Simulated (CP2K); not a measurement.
# B2NH5O (SMILES BOBN): AM1

Aim: the energy change on altering one bond length of B2NH5O at AM1, from 2 runs. 

The calculation is run with CP2K 2026.2.

4 further runs of the same task are left out: 2 that didn't finish, 2 set aside as unsound or not needed.

**1. The structure to begin with**

B2NH5O has 9 atoms, charge 0, and is taken as a singlet. SMILES: `BOBN`. The shape is that of a GFN2-xTB optimisation. This is one conformer, not always the lowest.

Bond lengths: B1–O2 1.295 Å, O2–B3 1.322 Å, B3–N4 1.403 Å, B1–H5 1.185 Å, B1–H6 1.185 Å, B3–H7 1.177 Å, N4–H8 1.005 Å, N4–H9 1.002 Å. Angles: B1–O2–B3 178.8°, O2–B3–N4 120.4°, O2–B1–H5 120.0°, O2–B1–H6 119.9°, O2–B3–H7 120.1°, N4–B3–H7 119.5°, B3–N4–H8 122.6°, B3–N4–H9 123.8°, H5–B1–H6 120.1°, H8–N4–H9 113.6°.

**2. A single-point energy at AM1**

Input file molecule.inp:

```
&FORCE_EVAL
  METHOD QUICKSTEP
  &DFT
    CHARGE 0
    MULTIPLICITY 1
    &QS
      METHOD AM1
      EPS_DEFAULT 1.0E-10
      &SE
        &COULOMB
          CUTOFF [angstrom] 50
          RC_RANGE [angstrom] 0
        &END COULOMB
        &EXCHANGE
          CUTOFF [angstrom] 50
          RC_RANGE [angstrom] 0
        &END EXCHANGE
      &END SE
    &END QS
    &POISSON
      PERIODIC NONE
      POISSON_SOLVER ANALYTIC
    &END POISSON
    &SCF
      SCF_GUESS ATOMIC
      EPS_SCF 1.0E-06
      MAX_SCF 100
      ADDED_MOS 4
      &DIAGONALIZATION
        ALGORITHM STANDARD
      &END DIAGONALIZATION
      &MIXING
        METHOD DIRECT_P_MIXING
        ALPHA 0.4
      &END MIXING
    &END SCF
    # extra output
    &PRINT
      &MOMENTS
        PERIODIC F
        REFERENCE COM
        MAX_MOMENT 1
      &END MOMENTS
      &MO ON
        ENERGIES T
        OCCUPATION_NUMBERS T
        NDIGITS 6
        &EACH
          QS_SCF 0
        &END EACH
        ADD_LAST NUMERIC
      &END MO
      &HIRSHFELD OFF
      &END HIRSHFELD
    &END PRINT
  &END DFT
  &SUBSYS
    &CELL
      ABC [angstrom] 12.5 15 13
      PERIODIC NONE
    &END CELL
    &COORD
      B     -0.554830     1.774420     0.183280
      O     -0.246110     0.526480     0.337160
      B      0.079630    -0.748010     0.469550
      N      0.590370    -1.467420    -0.621680
      H     -1.652690     2.076220    -0.143520
      H      0.259820     2.612800     0.374500
      H     -0.057600    -1.287220     1.506670
      H      0.726140    -1.053970    -1.527620
      H      0.855280    -2.433300    -0.578330
    &END COORD
    &TOPOLOGY
      &CENTER_COORDINATES
      &END CENTER_COORDINATES
    &END TOPOLOGY
  &END SUBSYS
&END FORCE_EVAL
&GLOBAL
  PROJECT molecule
  RUN_TYPE ENERGY
  PRINT_LEVEL MEDIUM
&END GLOBAL
```

Started as:

```
$ OMP_NUM_THREADS=1 cp2k.psmp -i molecule.inp -o molecule.out
```

The program printed:

```text
CP2K| version string:                                       CP2K version 2026.2
[...]
 GLOBAL| Method name                                                        CP2K
[...]
 GLOBAL| Run type                                                         ENERGY
[...]
                             - Atoms:                                          9
[...]
                             - Spherical basis functions:                     21
[...]
 Number of electrons:                                                         22
[...]
     1 P_Mix/Diag. 0.40E+00    0.0     0.76667923       -20.5676020824 -2.06E+01
[...]
    16 DIIS/Diag.  0.17E-06    0.0     0.00000090       -27.1034244658 -5.48E-12
  *** SCF run converged in    16 steps ***
  Core-core repulsion energy [eV]:                           1263.88599818138937
  Core Hamiltonian energy [eV]:                             -1184.42690071569086
  Two-electron integral energy [eV]:                        -1633.96156886605331
  Electronic energy [eV]:                                   -2001.40768514871729
  Total energy [eV]:                                         -737.52168696732804
  Atomic reference energy [eV]:                               733.47259272905637
  Heat of formation [kcal/mol]:                               -93.37433875556168
[...]
 SE_DIPOLE| Moment [Debye]         -0.58591540       1.40426489       0.65635253
 SE_DIPOLE| Derivative [a.u.]       0.00000000       0.00000000       0.00000000
 ENERGY| Total FORCE_EVAL ( QS ) energy [hartree]            -27.103424465846487
[...]
```

Wall time 1.7 s (1 thread of Intel Xeon Platinum 8259CL at 2.50GHz (Skylake/Cascade Lake), shared host); peak memory 0.19 GiB.

**3. The distorted shape**

Input file mol.inp:

```
&GLOBAL
 PROJECT_NAME mol
 RUN_TYPE ENERGY
 PRINT_LEVEL MEDIUM
&END GLOBAL
&FORCE_EVAL
 METHOD QUICKSTEP
 &DFT
  &QS
   METHOD AM1
   EPS_DEFAULT 1.0E-10
   &SE
    &COULOMB
     CUTOFF [angstrom] 50
     RC_RANGE [angstrom] 0
    &END COULOMB
    &EXCHANGE
     CUTOFF [angstrom] 50
     RC_RANGE [angstrom] 0
    &END EXCHANGE
   &END SE
  &END QS
  &POISSON
   PERIODIC NONE
   POISSON_SOLVER ANALYTIC
  &END POISSON
  &SCF
   SCF_GUESS ATOMIC
   EPS_SCF 1.0E-06
   MAX_SCF 100
   ADDED_MOS 4
   &DIAGONALIZATION
    ALGORITHM STANDARD
   &END DIAGONALIZATION
   &MIXING
    METHOD DIRECT_P_MIXING
    ALPHA 0.4
   &END MIXING
  &END SCF
  &PRINT
   &MOMENTS
    PERIODIC F
    REFERENCE COM
    MAX_MOMENT 1
   &END MOMENTS
   &MO ON
    ENERGIES T
    OCCUPATION_NUMBERS T
    NDIGITS 6
    &EACH
     QS_SCF 0
    &END EACH
    ADD_LAST NUMERIC
   &END MO
   &HIRSHFELD OFF
   &END HIRSHFELD
  &END PRINT
 &END DFT
 &SUBSYS
  &CELL
   ABC 12.7 15.3 13.4
   PERIODIC NONE
  &END CELL
  &COORD
   B     -0.733580     2.026201     0.565191
   O     -0.424860     0.778261     0.719071
   B     -0.099120    -0.496229     0.851461
   N      0.590370    -1.467420    -0.621680
   H     -1.831440     2.328001     0.238391
   H      0.081070     2.864581     0.756411
   H     -0.236350    -1.035439     1.888581
   H      0.726140    -1.053970    -1.527620
   H      0.855280    -2.433300    -0.578330
  &END COORD
  &TOPOLOGY
   &CENTER_COORDINATES
   &END CENTER_COORDINATES
  &END TOPOLOGY
 &END SUBSYS
&END FORCE_EVAL
```

Started as:

```
$ OMP_NUM_THREADS=1 cp2k.psmp mol.inp > mol.out
```

The program printed:

```text
CP2K| version string:                                       CP2K version 2026.2
[...]
 GLOBAL| Method name                                                        CP2K
[...]
 GLOBAL| Run type                                                         ENERGY
[...]
                             - Atoms:                                          9
[...]
                             - Spherical basis functions:                     21
[...]
 Number of electrons:                                                         22
[...]
     1 P_Mix/Diag. 0.40E+00    0.0     0.80965088       -20.7647986723 -2.08E+01
[...]
    16 DIIS/Diag.  0.28E-06    0.0     0.00000031       -26.9887178309 -3.62E-12
  *** SCF run converged in    16 steps ***
  Core-core repulsion energy [eV]:                           1186.97902617735349
  Core Hamiltonian energy [eV]:                             -1183.73702668063538
  Two-electron integral energy [eV]:                        -1475.28472038060681
  Electronic energy [eV]:                                   -1921.37938687093856
  Total energy [eV]:                                         -734.40036069358518
  Atomic reference energy [eV]:                               733.47259272905637
  Heat of formation [kcal/mol]:                               -21.39483921802801
[...]
 SE_DIPOLE| Moment [Debye]          0.48814994      -0.37539021      -1.37213640
 SE_DIPOLE| Derivative [a.u.]       0.00000000       0.00000000       0.00000000
 ENERGY| Total FORCE_EVAL ( QS ) energy [hartree]            -26.988717830924983
[...]
```

It took 1.7 s on 1 thread of Intel Xeon Platinum 8259CL at 2.50GHz (Skylake/Cascade Lake), shared host; peak memory 0.19 GiB.

**4. Results**

Level: AM1.

| quantity | value |
| --- | --- |
| first shape: total energy | -27.10342 Eh |
| first shape: dipole moment | 1.66 D |
| first shape: HOMO energy | -9.72 eV |
| first shape: LUMO energy | 1.57 eV |
| first shape: HOMO–LUMO gap | 11.29 eV |
| first shape: heat of formation | -93.4 kcal/mol |
| distorted shape: total energy | -26.98872 Eh |
| distorted shape: dipole moment | 1.50 D |
| distorted shape: HOMO energy | -8.50 eV |
| distorted shape: LUMO energy | 0.32 eV |
| distorted shape: HOMO–LUMO gap | 8.82 eV |
| distorted shape: heat of formation | -21.4 kcal/mol |
| energy change with the B3–N4 bond stretched from 1.403 to 1.894 Å | 3.121 eV |

In words: With the B3–N4 bond stretched from 1.403 to 1.894 Å the energy rises by 3.12 eV (301 kJ/mol). The first shape isn't relaxed at this level, so the change isn't measured from a minimum.
